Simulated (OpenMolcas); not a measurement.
# A workflow on [CoCCl4O3]3− ([CoCl4(CO3)]3-)

We compute a series of 12 runs (ROHF/ANO-RCC-MB, CASSCF(6,5)/ANO-RCC-VDZ, CASPT2[IPEA 0](6,5)/ANO-RCC-VDZ, SC-NEVPT2(6,5)/ANO-RCC-VDZ, MC-PDFT[tOPBE](6,5)/ANO-RCC-VDZ, CASPT2(6,5)/ANO-RCC-VDZ) of CCl4CoO3. 

The results are computed with OpenMolcas 26.06.

### 1 The structure to begin with

The species is [CoCCl4O3]3− (9 atoms), meant as a quintet with charge -3. As SMILES, `O=C1[O][Co-3]([Cl])([Cl])([Cl])([Cl])[O]1`. Geometry: a GFN2-xTB relaxation, a rough one for these elements and not checked as a minimum.

Bond lengths: Co1–Cl2 2.385 Å, Co1–Cl3 2.384 Å, Co1–O4 2.165 Å, O4–C5 1.292 Å, C5–O6 1.237 Å, Co1–O7 2.168 Å, C5–O7 1.291 Å, Co1–Cl8 2.250 Å, Co1–Cl9 2.248 Å. Some angles: Cl2–Co1–Cl3 170.0°, Cl2–Co1–O4 85.6°, Cl2–Co1–O7 85.7°, Cl2–Co1–Cl8 93.0°, Cl2–Co1–Cl9 93.0°, Cl3–Co1–O4 85.6°, Cl3–Co1–O7 85.8°, Cl3–Co1–Cl8 93.1°, Cl3–Co1–Cl9 92.9°, O4–Co1–O7 60.3°.

### 2 A single-point energy at ROHF/ANO-RCC-MB (DKH2) (run 1)

Input file coord.xyz:

```xyz
9

Co    -0.609930    -0.625540    -0.001870
Cl    -0.458440    -0.483830     2.373740
Cl    -0.464870    -0.476600    -2.377030
O      1.477110    -0.048370    -0.003480
C      1.187030     1.210530     0.002130
O      2.053900     2.092850     0.007270
O     -0.076740     1.475700     0.002530
Cl    -2.835480    -0.296560     0.004060
Cl    -0.272580    -2.848180    -0.007350
```

Input file step1.input:

```
* CCl4CoO3 Hartree-Fock
&GATEWAY
Coord=coord.xyz
Basis=ANO-RCC-MB
Group=NoSym
&SEWARD
&SCF
UHF
Charge=-3
Spin=5
PrOrbitals=1 2
&RASSCF
FileOrb=$Project.UnaOrb
Spin=5
Nactel=4 0 0
Inactive=62
Ras2=4
OutOrbitals=Canonical
OrbListing=Nothing
```

Started as:

```bash
export MOLCAS_MEM=1860
pymolcas step1.input > step1.log
```

The log of the run, shortened:

```text
--- Start Module: gateway ---
[...]
--- Stop Module: gateway /rc=_RC_ALL_IS_WELL_ ---
[...]
      Basis functions           74
[...]
--- Start Module: scf ---
[...]
       Convergence after 111 Iterations
[...]
::    Total SCF energy                              -3497.7746467632
[...]
      Total spin, S                                     2.0009066332
[...]
--- Stop Module: scf /rc=_RC_ALL_IS_WELL_ ---
[...]
--- Start Module: rasscf ---
[...]
      Number of active orbitals                  4
[...]
      Spin quantum number                      2.0
[...]
      Active orbitals                            4
[...]
      Number of CSFs                             1
[...]
      Number of root(s) required                 1
[...]
      Convergence after 77 iterations
[...]
      printout of CI-coefficients larger than  0.05 for root  1
      energy=   -3497.775657
      conf/sym  1111     Coeff  Weight
             1  uuuu   1.00000 1.00000
      Natural orbitals and occupation numbers for root  1
      sym 1:   1.000000   1.000000   1.000000   1.000000
      ************************************************************************************************************************
      *                                                    Final results                                                     *
[...]
::    RASSCF root number  1 Total energy:  -3497.77565737
[...]
      Total electronic charge=  128.000000
      Total            charge=   -3.000000
[...]
      Dipole Moment (debye):
      Origin of the operator (angstrom)=   -0.4151   -0.4235   -0.0008
                   X=  2.2081E+00               Y= -3.6795E-01               Z= -9.6139E-02           Total=  2.2406E+00
      Center of Charge (angstrom)
[...]
--- Stop Module: rasscf /rc=_RC_ALL_IS_WELL_ ---
[...]
```

Run time: 56 s. Hardware: 1 thread of Arm Neoverse V1, shared host; peak memory 0.48 GiB.

### 3 The excited states at CASSCF(6,5)/ANO-RCC-VDZ (DKH2, RICD fitting, 5 states averaged) (run 2)

coord.xyz is that of step 2.

Input file step2.inp:

```
>>> EXPORT MOLCAS_PRINT=2

&GATEWAY
  COORD=coord.xyz
  BASIS=ANO-RCC-MB
  GROUP=NoSym

&SEWARD

&RASSCF
  FILEORB=$CurrDir/step1.RasOrb
  ALTER=2
  1 45 62
  1 46 63
  SPIN=5
  NACTEL=6 0 0
  INACTIVE=61
  RAS2=5
  CIROOT=5 5 1
  ORBLISTING=Nothing
>>> COPY $Project.RunFile RUNFIL1
>>> COPY $Project.RasOrb INPORB

&GATEWAY
  COORD=coord.xyz
  BASIS=ANO-RCC-VDZ
  GROUP=NoSym
  RICD

&SEWARD
>>> COPY $Project.RunFile RUNFIL2

&EXPBAS

&RASSCF
  FILEORB=$Project.ExpOrb
  SPIN=5
  NACTEL=6 0 0
  INACTIVE=61
  RAS2=5
  CIROOT=5 5 1
  ORBLISTING=Nothing
  ORBAPPEAR=Compact
```

Started as:

```bash
export MOLCAS_MEM=1860
pymolcas step2.inp > step2.log
```

The log of the run, shortened:

```text
--- Start Module: gateway ---
[...]
--- Stop Module: gateway /rc=_RC_ALL_IS_WELL_ ---
[...]
      Basis functions           74
[...]
      Number of active orbitals                  5
[...]
      Spin quantum number                      2.0
[...]
      Active orbitals                            5
[...]
      Number of CSFs                             5
[...]
      Number of root(s) required                 5
[...]
      Convergence after 55 iterations
[...]
      printout of CI-coefficients larger than  0.05 for root  1
      energy=   -3497.756399
      conf/sym  11111     Coeff  Weight
             1  2uuuu  -0.61775 0.38161
             2  u2uuu  -0.39242 0.15399
             3  uu2uu  -0.18611 0.03464
             4  uuu2u  -0.56828 0.32294
             5  uuuu2   0.32683 0.10682
[...]
      Natural orbitals and occupation numbers for root  1
      sym 1:   2.000000   1.000000   1.000000   1.000000   1.000000
      Natural orbitals and occupation numbers for root  2
      sym 1:   1.000000   1.000000   1.000000   1.000000   2.000000
      Natural orbitals and occupation numbers for root  3
      sym 1:   1.000000   1.000000   2.000000   1.000000   1.000000
[...]
::    RASSCF root number  1 Total energy:  -3497.75639860
::    RASSCF root number  2 Total energy:  -3497.73991799
[...]
      Basis functions          115
[...]
      Convergence after 33 iterations
[...]
      Natural orbitals and occupation numbers for root  2
      sym 1:   1.000000   2.000000   1.000000   1.000000   1.000000
      Natural orbitals and occupation numbers for root  3
      sym 1:   1.000000   2.000000   1.000000   1.000000   1.000000
      Natural orbitals and occupation numbers for root  4
      sym 1:   1.000000   1.000000   1.000000   1.000000   2.000000
      Natural orbitals and occupation numbers for root  5
      sym 1:   2.000000   1.000000   1.000000   1.000000   1.000000
      ************************************************************************************************************************
      *                                                    Final results                                                     *
[...]
::    RASSCF root number  2 Total energy:  -3498.13011942
::    RASSCF root number  3 Total energy:  -3498.12637831
::    RASSCF root number  4 Total energy:  -3498.09533683
::    RASSCF root number  5 Total energy:  -3498.09203307
[...]
      Total electronic charge=  128.000000
      Total            charge=   -3.000000
[...]
```

Wall time 65 s (1 thread of Arm Neoverse V1, shared host); peak memory 0.48 GiB.

The roots found:

```csv
excited state,energy (eV)
1,0.014
2,0.115
3,0.960
4,1.050
```

Runs 3 to 11 aren't shown in full; the table further down has their settings and results.

[end of part 1 of 2]
